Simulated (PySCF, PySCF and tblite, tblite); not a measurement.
# C6H8F6: conformers and averaged spectra, part 3 of 4

PySCF and tblite. Atoms count from 0.

## 8. Shieldings, conformer 2: PBE0/6-31G*

The job: settings as JSON, then the geometry in Å.

```
{"job": {"xc": "PBE0", "basis": "6-31G*", "kind": "nmr", "pop": false}, "charge": 0, "multiplicity": 1}
F     -4.037836    -0.228476     0.774322
C     -2.871637     0.399756     0.553012
F     -3.113017     1.325481    -0.388074
F     -2.578082     1.065891     1.677434
C     -1.778790    -0.566521     0.144588
C     -0.464308     0.169666    -0.116180
C      0.621496    -0.807658    -0.564418
C      1.928647    -0.114885    -0.954241
C      2.659898     0.491796     0.229457
F      2.759928    -0.355619     1.264325
F      3.914804     0.839610    -0.099546
F      2.076569     1.602640     0.702008
H     -1.664833    -1.293540     0.950592
H     -2.121120    -1.084890    -0.753257
H     -0.160561     0.684901     0.795811
H     -0.621911     0.922209    -0.891778
H      0.266056    -1.361172    -1.435507
H      0.819684    -1.528358     0.231149
H      2.612476    -0.837573    -1.403660
H      1.747388     0.687421    -1.671730
```

What it wrote:

```text
coarse grid: 17992 points
cycle   1  E = -831.4469023701  dE =  1.812e+00  |g| = 1.239e+00  |ddm| = 4.067e+00
cycle   2  E = -831.2050625920  dE =  2.418e-01  |g| = 1.778e+00  |ddm| = 1.715e+00
cycle   3  E = -831.7154573342  dE = -5.104e-01  |g| = 7.484e-02  |ddm| = 1.028e+00
cycle   4  E = -831.7164837528  dE = -1.026e-03  |g| = 3.817e-02  |ddm| = 9.937e-02
cycle   5  E = -831.7168385799  dE = -3.548e-04  |g| = 5.047e-03  |ddm| = 3.774e-02
cycle   6  E = -831.7168440518  dE = -5.472e-06  |g| = 1.462e-03  |ddm| = 6.552e-03
final grid: 179848 points
cycle   7  E = -831.7032319156  dE = -5.660e-05  |g| = 1.196e-02  |ddm| = 2.929e-02
cycle   8  E = -831.7032131206  dE =  1.879e-05  |g| = 1.599e-02  |ddm| = 2.212e-02
cycle   9  E = -831.7032618867  dE = -4.877e-05  |g| = 8.368e-04  |ddm| = 1.185e-02
cycle  10  E = -831.7032620235  dE = -1.368e-07  |g| = 2.806e-04  |ddm| = 8.390e-04
cycle  11  E = -831.7032620388  dE = -1.528e-08  |g| = 5.458e-05  |ddm| = 2.551e-04
cycle  12  E = -831.7032620393  dE = -5.684e-10  |g| = 1.651e-05  |ddm| = 5.883e-05
converged SCF energy = -831.7032620393

GIAO shielding tensors (ppm)
atom      isotropic    diamagn.    paramagn.     s11        s22        s33       span
  0 F      274.299     466.509    -192.210    191.692    274.705    356.498    164.806
  1 C       68.603     243.930    -175.327     65.465     67.255     73.089      7.624
  2 F      282.884     474.632    -191.748    201.233    290.559    356.859    155.627
  3 F      282.961     475.859    -192.899    202.383    291.105    355.393    153.010
  4 C      158.946     250.554     -91.609    140.516    155.151    181.170     40.654
  5 C      171.833     249.048     -77.215    157.086    173.608    184.804     27.718
  6 C      170.824     247.433     -76.609    159.777    167.865    184.831     25.054
  7 C      161.039     248.707     -87.668    148.868    159.814    174.435     25.567
  8 C       68.440     240.812    -172.372     65.223     67.459     72.638      7.415
  9 F      285.059     475.575    -190.515    202.277    297.475    355.426    153.150
 10 F      269.450     465.710    -196.260    187.823    265.467    355.060    167.237
 11 F      271.902     478.327    -206.425    195.020    274.418    346.268    151.248
 12 H       30.455      31.101      -0.645     26.180     31.111     34.076      7.896
 13 H       30.571      30.762      -0.191     26.261     31.138     34.314      8.053
 14 H       30.095      33.988      -3.893     23.180     32.268     34.838     11.659
 15 H       30.812      33.680      -2.868     25.173     32.742     34.520      9.347
 16 H       31.039      32.068      -1.029     25.405     31.348     36.364     10.959
 17 H       30.538      32.437      -1.899     26.115     30.969     34.530      8.415
 18 H       30.231      28.509       1.721     25.291     29.795     35.606     10.315
 19 H       30.396      30.217       0.179     26.935     29.956     34.298      7.362
```

Run time: 1.7 min. Hardware: 1 thread of Intel Xeon at 2.50GHz, shared host; peak memory 0.85 GiB.

Key values: HOMO -9.71 eV, LUMO 2.33 eV; dipole 2.96 D.

## 9. Shieldings, conformer 3: PBE0/6-31G*

The job: settings as JSON, then the geometry in Å.

```
{"job": {"xc": "PBE0", "basis": "6-31G*", "kind": "nmr", "pop": false}, "charge": 0, "multiplicity": 1}
F      3.690920     0.871836     1.145186
C      2.982439     0.311392     0.152757
F      3.150898     1.093924    -0.924180
F      3.577403    -0.856780    -0.128471
C      1.521885     0.147123     0.522135
C      0.740638    -0.484523    -0.631791
C     -0.715103    -0.773025    -0.272221
C     -1.535593     0.500407    -0.057416
C     -2.992748     0.162678     0.186079
F     -3.548705    -0.491283    -0.843995
F     -3.162234    -0.614213     1.266985
F     -3.735950     1.261882     0.386882
H      1.477092    -0.483022     1.412271
H      1.143372     1.139903     0.768373
H      1.221652    -1.425731    -0.903954
H      0.781548     0.175920    -1.499944
H     -0.757458    -1.386357     0.629834
H     -1.164893    -1.344032    -1.086538
H     -1.189571     1.060009     0.812446
H     -1.490740     1.144570    -0.937473
```

What it wrote:

```text
coarse grid: 17992 points
cycle   1  E = -831.4453461172  dE =  1.815e+00  |g| = 1.242e+00  |ddm| = 4.069e+00
cycle   2  E = -831.1991067081  dE =  2.462e-01  |g| = 1.787e+00  |ddm| = 1.719e+00
cycle   3  E = -831.7148687103  dE = -5.158e-01  |g| = 7.158e-02  |ddm| = 1.033e+00
cycle   4  E = -831.7157642623  dE = -8.956e-04  |g| = 3.830e-02  |ddm| = 9.219e-02
cycle   5  E = -831.7161150750  dE = -3.508e-04  |g| = 6.071e-03  |ddm| = 3.807e-02
cycle   6  E = -831.7161234387  dE = -8.364e-06  |g| = 1.234e-03  |ddm| = 7.698e-03
final grid: 179848 points
cycle   7  E = -831.7030973734  dE = -4.842e-05  |g| = 1.214e-02  |ddm| = 2.639e-02
cycle   8  E = -831.7030773673  dE =  2.001e-05  |g| = 1.632e-02  |ddm| = 2.175e-02
cycle   9  E = -831.7031271854  dE = -4.982e-05  |g| = 7.151e-04  |ddm| = 1.186e-02
cycle  10  E = -831.7031272854  dE = -1.000e-07  |g| = 2.712e-04  |ddm| = 7.625e-04
cycle  11  E = -831.7031273004  dE = -1.502e-08  |g| = 4.412e-05  |ddm| = 2.428e-04
cycle  12  E = -831.7031273008  dE = -4.225e-10  |g| = 1.161e-05  |ddm| = 5.322e-05
converged SCF energy = -831.7031273008

GIAO shielding tensors (ppm)
atom      isotropic    diamagn.    paramagn.     s11        s22        s33       span
  0 F      273.937     468.744    -194.808    191.677    274.886    355.248    163.571
  1 C       68.301     245.588    -177.287     64.708     67.043     73.151      8.442
  2 F      282.362     474.516    -192.154    201.099    290.104    355.884    154.785
  3 F      283.430     472.278    -188.848    201.900    291.507    356.883    154.983
  4 C      161.217     251.262     -90.045    142.855    159.619    181.176     38.321
  5 C      172.214     246.458     -74.244    162.764    170.754    183.124     20.360
  6 C      172.198     246.458     -74.261    162.747    170.738    183.108     20.362
  7 C      161.203     251.256     -90.053    142.850    159.604    181.155     38.305
  8 C       68.294     245.599    -177.305     64.701     67.035     73.146      8.446
  9 F      283.402     472.286    -188.884    201.872    291.443    356.891    155.019
 10 F      282.364     474.517    -192.154    201.100    290.110    355.881    154.781
 11 F      273.962     468.740    -194.778    191.709    274.940    355.236    163.527
 12 H       30.674      31.556      -0.882     26.215     31.432     34.375      8.159
 13 H       30.336      32.461      -2.125     25.179     32.580     33.248      8.070
 14 H       30.385      31.770      -1.386     24.202     31.353     35.599     11.397
 15 H       30.794      32.377      -1.583     25.539     31.914     34.930      9.391
 16 H       30.793      32.376      -1.583     25.539     31.910     34.929      9.390
 17 H       30.383      31.770      -1.387     24.201     31.353     35.595     11.394
 18 H       30.335      32.458      -2.123     25.178     32.578     33.248      8.069
 19 H       30.675      31.556      -0.882     26.217     31.434     34.373      8.156
```

It took 1.8 min on 1 thread of Intel Xeon at 2.50GHz, shared host; peak memory 0.91 GiB.

This run: HOMO -9.75 eV, LUMO 2.37 eV; dipole 0.08 D.

## 10. Shieldings, conformer 4: PBE0/6-31G*

The job: settings as JSON, then the geometry in Å.

```
{"job": {"xc": "PBE0", "basis": "6-31G*", "kind": "nmr", "pop": false}, "charge": 0, "multiplicity": 1}
F     -3.942812     0.745056    -0.105840
C     -2.751719     0.233872    -0.456018
F     -2.774457    -1.053885    -0.074909
F     -2.719722     0.228311    -1.796944
C     -1.609269     1.022657     0.156280
C     -0.247814     0.702622    -0.465278
C      0.247375    -0.702651    -0.119411
C      1.608461    -1.021538    -0.742418
C      2.751364    -0.232203    -0.131690
F      3.942110    -0.744176    -0.481942
F      2.774170     1.055068    -0.514376
F      2.720301    -0.224881     1.209214
H     -1.844634     2.077800     0.004315
H     -1.607522     0.816481     1.228143
H      0.459356     1.445627    -0.096845
H     -0.313120     0.812129    -1.549761
H     -0.459830    -1.445537    -0.488105
H      0.312984    -0.812616     0.965063
H      1.844591    -2.076539    -0.591091
H      1.605042    -0.814921    -1.814223
```

What it wrote:

```text
coarse grid: 17992 points
cycle   1  E = -831.4497809309  dE =  1.807e+00  |g| = 1.237e+00  |ddm| = 4.062e+00
cycle   2  E = -831.2098899174  dE =  2.399e-01  |g| = 1.774e+00  |ddm| = 1.706e+00
cycle   3  E = -831.7175082671  dE = -5.076e-01  |g| = 7.623e-02  |ddm| = 1.021e+00
cycle   4  E = -831.7185623218  dE = -1.054e-03  |g| = 3.950e-02  |ddm| = 1.020e-01
cycle   5  E = -831.7189441688  dE = -3.818e-04  |g| = 4.678e-03  |ddm| = 3.933e-02
cycle   6  E = -831.7189486663  dE = -4.498e-06  |g| = 1.489e-03  |ddm| = 5.919e-03
final grid: 179848 points
cycle   7  E = -831.7024606893  dE = -6.217e-05  |g| = 1.122e-02  |ddm| = 3.079e-02
cycle   8  E = -831.7024439471  dE =  1.674e-05  |g| = 1.500e-02  |ddm| = 2.105e-02
cycle   9  E = -831.7024878899  dE = -4.394e-05  |g| = 8.431e-04  |ddm| = 1.129e-02
cycle  10  E = -831.7024880256  dE = -1.357e-07  |g| = 2.797e-04  |ddm| = 8.273e-04
cycle  11  E = -831.7024880403  dE = -1.472e-08  |g| = 5.578e-05  |ddm| = 2.501e-04
cycle  12  E = -831.7024880409  dE = -6.039e-10  |g| = 1.675e-05  |ddm| = 6.220e-05
converged SCF energy = -831.7024880409

GIAO shielding tensors (ppm)
atom      isotropic    diamagn.    paramagn.     s11        s22        s33       span
  0 F      268.985     466.506    -197.521    187.186    265.082    354.688    167.502
  1 C       68.185     242.931    -174.747     64.751     66.731     73.072      8.321
  2 F      270.854     477.454    -206.600    193.105    272.395    347.063    153.957
  3 F      284.919     474.755    -189.836    202.088    297.680    354.989    152.902
  4 C      161.471     249.649     -88.177    148.437    160.267    175.710     27.273
  5 C      172.351     248.076     -75.725    161.366    170.619    185.068     23.702
  6 C      172.365     248.642     -76.277    161.425    170.605    185.065     23.640
  7 C      161.456     249.187     -87.731    148.406    160.262    175.700     27.293
  8 C       68.194     241.852    -173.659     64.762     66.747     73.072      8.310
  9 F      268.959     465.789    -196.831    187.179    265.003    354.693    167.514
 10 F      270.803     476.728    -205.925    193.048    272.313    347.048    154.000
 11 F      284.934     476.678    -191.743    202.117    297.727    354.958    152.841
 12 H       30.255      29.456       0.800     25.155     30.072     35.539     10.384
 13 H       30.461      31.027      -0.566     26.704     30.352     34.327      7.623
 14 H       30.352      32.937      -2.585     23.497     31.630     35.930     12.433
 15 H       30.660      32.939      -2.279     25.797     31.660     34.525      8.728
 16 H       30.352      33.077      -2.724     23.500     31.624     35.933     12.433
 17 H       30.659      33.237      -2.578     25.800     31.644     34.532      8.731
 18 H       30.255      29.293       0.962     25.151     30.075     35.539     10.388
 19 H       30.460      30.218       0.242     26.705     30.355     34.320      7.616
```

Run time: 1.9 min. Hardware: 1 thread of Intel Xeon at 2.50GHz, shared host; peak memory 0.84 GiB.

This run: HOMO -9.51 eV, LUMO 2.51 eV; dipole 0.00 D.

## 11. Shieldings, conformer 5: PBE0/6-31G*

The job: settings as JSON, then the geometry in Å.

```
{"job": {"xc": "PBE0", "basis": "6-31G*", "kind": "nmr", "pop": false}, "charge": 0, "multiplicity": 1}
F      2.828104     0.984557     0.251048
C      2.304326     0.314877    -0.784084
F      1.496573     1.173502    -1.427103
F      3.318420     0.058009    -1.626215
C      1.595697    -0.960531    -0.366392
C      0.703123    -0.778595     0.864474
C     -0.421200     0.244922     0.702544
C     -1.389350    -0.107049    -0.429093
C     -2.633172     0.754854    -0.354919
F     -3.314011     0.571781     0.788326
F     -2.362546     2.063713    -0.430353
F     -3.490408     0.481513    -1.351773
H      1.025722    -1.313319    -1.226755
H      2.373059    -1.694572    -0.145151
H      1.326192    -0.470855     1.705837
H      0.271950    -1.751435     1.106839
H     -0.009108     1.239215     0.526897
H     -0.975957     0.280886     1.642517
H     -0.940298     0.066997    -1.407807
H     -1.712264    -1.147791    -0.357156
```

What it wrote:

```text
coarse grid: 17992 points
cycle   1  E = -831.4463908839  dE =  1.816e+00  |g| = 1.238e+00  |ddm| = 4.071e+00
cycle   2  E = -831.2053699916  dE =  2.410e-01  |g| = 1.776e+00  |ddm| = 1.710e+00
cycle   3  E = -831.7144716918  dE = -5.091e-01  |g| = 7.610e-02  |ddm| = 1.025e+00
cycle   4  E = -831.7155040199  dE = -1.032e-03  |g| = 4.014e-02  |ddm| = 1.014e-01
cycle   5  E = -831.7158909453  dE = -3.869e-04  |g| = 5.790e-03  |ddm| = 4.025e-02
cycle   6  E = -831.7158984917  dE = -7.546e-06  |g| = 1.361e-03  |ddm| = 7.632e-03
final grid: 179848 points
cycle   7  E = -831.7025706496  dE = -5.921e-05  |g| = 1.185e-02  |ddm| = 3.034e-02
cycle   8  E = -831.7025515706  dE =  1.908e-05  |g| = 1.593e-02  |ddm| = 2.176e-02
cycle   9  E = -831.7026001526  dE = -4.858e-05  |g| = 8.152e-04  |ddm| = 1.177e-02
cycle  10  E = -831.7026002811  dE = -1.284e-07  |g| = 2.876e-04  |ddm| = 8.532e-04
cycle  11  E = -831.7026002972  dE = -1.606e-08  |g| = 5.996e-05  |ddm| = 2.624e-04
cycle  12  E = -831.7026002979  dE = -7.612e-10  |g| = 1.392e-05  |ddm| = 6.636e-05
converged SCF energy = -831.7026002979

GIAO shielding tensors (ppm)
atom      isotropic    diamagn.    paramagn.     s11        s22        s33       span
  0 F      284.784     474.078    -189.294    200.419    300.652    353.282    152.863
  1 C       68.666     240.570    -171.904     65.509     67.420     73.069      7.561
  2 F      272.807     478.796    -205.990    192.242    273.060    353.119    160.877
  3 F      268.129     467.047    -198.918    187.116    262.384    354.887    167.771
  4 C      164.680     249.533     -84.852    148.717    161.374    183.949     35.232
  5 C      171.954     245.373     -73.419    164.357    171.209    180.296     15.939
  6 C      175.099     247.321     -72.222    164.350    176.892    184.056     19.706
  7 C      161.964     251.582     -89.617    145.191    160.168    180.535     35.344
  8 C       68.102     244.507    -176.405     64.156     66.834     73.315      9.159
  9 F      282.920     472.593    -189.672    201.346    288.088    359.327    157.981
 10 F      282.431     475.303    -192.872    202.993    291.276    353.024    150.031
 11 F      273.994     468.824    -194.830    191.715    274.493    355.775    164.060
 12 H       30.349      31.214      -0.865     27.144     30.452     33.450      6.307
 13 H       30.363      28.777       1.586     25.396     29.770     35.923     10.527
 14 H       30.237      30.958      -0.720     25.636     29.051     36.024     10.388
 15 H       31.018      31.185      -0.167     25.980     30.056     37.017     11.037
 16 H       30.231      32.987      -2.756     25.746     31.306     33.641      7.896
 17 H       30.602      32.156      -1.554     24.392     31.391     36.022     11.630
 18 H       30.009      32.477      -2.468     25.114     31.893     33.021      7.907
 19 H       30.819      31.531      -0.712     26.301     31.509     34.646      8.345
```

It took 1.8 min on 1 thread of Intel Xeon at 2.50GHz, shared host; peak memory 0.88 GiB.

Key values: HOMO -9.70 eV, LUMO 2.28 eV; dipole 2.94 D.

## 12. Shieldings, conformer 6: PBE0/6-31G*

The job: settings as JSON, then the geometry in Å.

```
{"job": {"xc": "PBE0", "basis": "6-31G*", "kind": "nmr", "pop": false}, "charge": 0, "multiplicity": 1}
F      2.417676    -1.443472     0.468028
C      2.609842    -0.256952    -0.121272
F      3.924172     0.008071    -0.027994
F      2.359917    -0.434251    -1.428733
C      1.779878     0.851759     0.498267
C      0.309205     0.471703     0.680720
C     -0.413584     0.246035    -0.649085
C     -1.936083     0.223971    -0.500081
C     -2.436284    -0.944692     0.328239
F     -3.769268    -1.081174     0.224420
F     -1.903545    -2.114462    -0.045888
F     -2.179549    -0.808579     1.639364
H      2.227930     1.073708     1.468582
H      1.881955     1.728940    -0.143730
H     -0.176759     1.284046     1.224566
H      0.249753    -0.425156     1.298667
H     -0.089167    -0.692858    -1.099662
H     -0.160874     1.052305    -1.340293
H     -2.297387     1.136821    -0.022398
H     -2.402976     0.134916    -1.482773
```

What it wrote:

```text
coarse grid: 17992 points
cycle   1  E = -831.4455084374  dE =  1.813e+00  |g| = 1.236e+00  |ddm| = 4.066e+00
cycle   2  E = -831.2071459933  dE =  2.384e-01  |g| = 1.772e+00  |ddm| = 1.711e+00
cycle   3  E = -831.7130314600  dE = -5.059e-01  |g| = 7.800e-02  |ddm| = 1.023e+00
cycle   4  E = -831.7141628042  dE = -1.131e-03  |g| = 3.913e-02  |ddm| = 1.047e-01
cycle   5  E = -831.7145367045  dE = -3.739e-04  |g| = 5.024e-03  |ddm| = 3.927e-02
cycle   6  E = -831.7145421262  dE = -5.422e-06  |g| = 1.571e-03  |ddm| = 6.736e-03
final grid: 179848 points
cycle   7  E = -831.7022720053  dE = -5.778e-05  |g| = 1.207e-02  |ddm| = 3.041e-02
cycle   8  E = -831.7022519865  dE =  2.002e-05  |g| = 1.627e-02  |ddm| = 2.208e-02
cycle   9  E = -831.7023021472  dE = -5.016e-05  |g| = 8.174e-04  |ddm| = 1.196e-02
cycle  10  E = -831.7023022787  dE = -1.315e-07  |g| = 2.848e-04  |ddm| = 8.446e-04
cycle  11  E = -831.7023022947  dE = -1.603e-08  |g| = 4.947e-05  |ddm| = 2.515e-04
cycle  12  E = -831.7023022952  dE = -4.450e-10  |g| = 1.736e-05  |ddm| = 5.644e-05
converged SCF energy = -831.7023022952

GIAO shielding tensors (ppm)
atom      isotropic    diamagn.    paramagn.     s11        s22        s33       span
  0 F      285.740     476.634    -190.894    203.422    300.006    353.794    150.372
  1 C       68.434     240.993    -172.560     64.918     67.549     72.835      7.917
  2 F      269.689     466.035    -196.346    188.012    265.475    355.579    167.568
  3 F      270.968     477.397    -206.430    192.882    274.373    345.647    152.765
  4 C      160.385     249.197     -88.812    148.909    159.326    172.920     24.012
  5 C      171.735     248.059     -76.324    158.421    173.356    183.429     25.009
  6 C      171.724     248.229     -76.504    158.381    173.366    183.426     25.045
  7 C      160.402     249.262     -88.860    148.948    159.322    172.938     23.990
  8 C       68.428     241.167    -172.739     64.896     67.560     72.827      7.931
  9 F      269.724     466.069    -196.345    188.053    265.549    355.570    167.517
 10 F      285.723     476.798    -191.075    203.395    299.954    353.819    150.424
 11 F      270.925     477.106    -206.181    192.838    274.339    345.599    152.761
 12 H       30.221      29.072       1.149     25.388     29.720     35.555     10.167
 13 H       30.522      30.170       0.352     26.841     30.013     34.711      7.871
 14 H       31.078      32.631      -1.553     25.431     31.866     35.937     10.506
 15 H       29.975      33.190      -3.215     24.719     31.601     33.605      8.887
 16 H       29.975      33.291      -3.317     24.718     31.600     33.605      8.887
 17 H       31.080      32.727      -1.648     25.433     31.870     35.936     10.503
 18 H       30.522      30.170       0.352     26.841     30.007     34.717      7.875
 19 H       30.221      29.202       1.019     25.393     29.713     35.557     10.165
```

It took 99 s on 1 thread of Intel Xeon at 2.50GHz, shared host; peak memory 0.87 GiB.

This run: HOMO -9.66 eV, LUMO 2.31 eV; dipole 2.89 D.

(Part 3 of 4 ends here.)
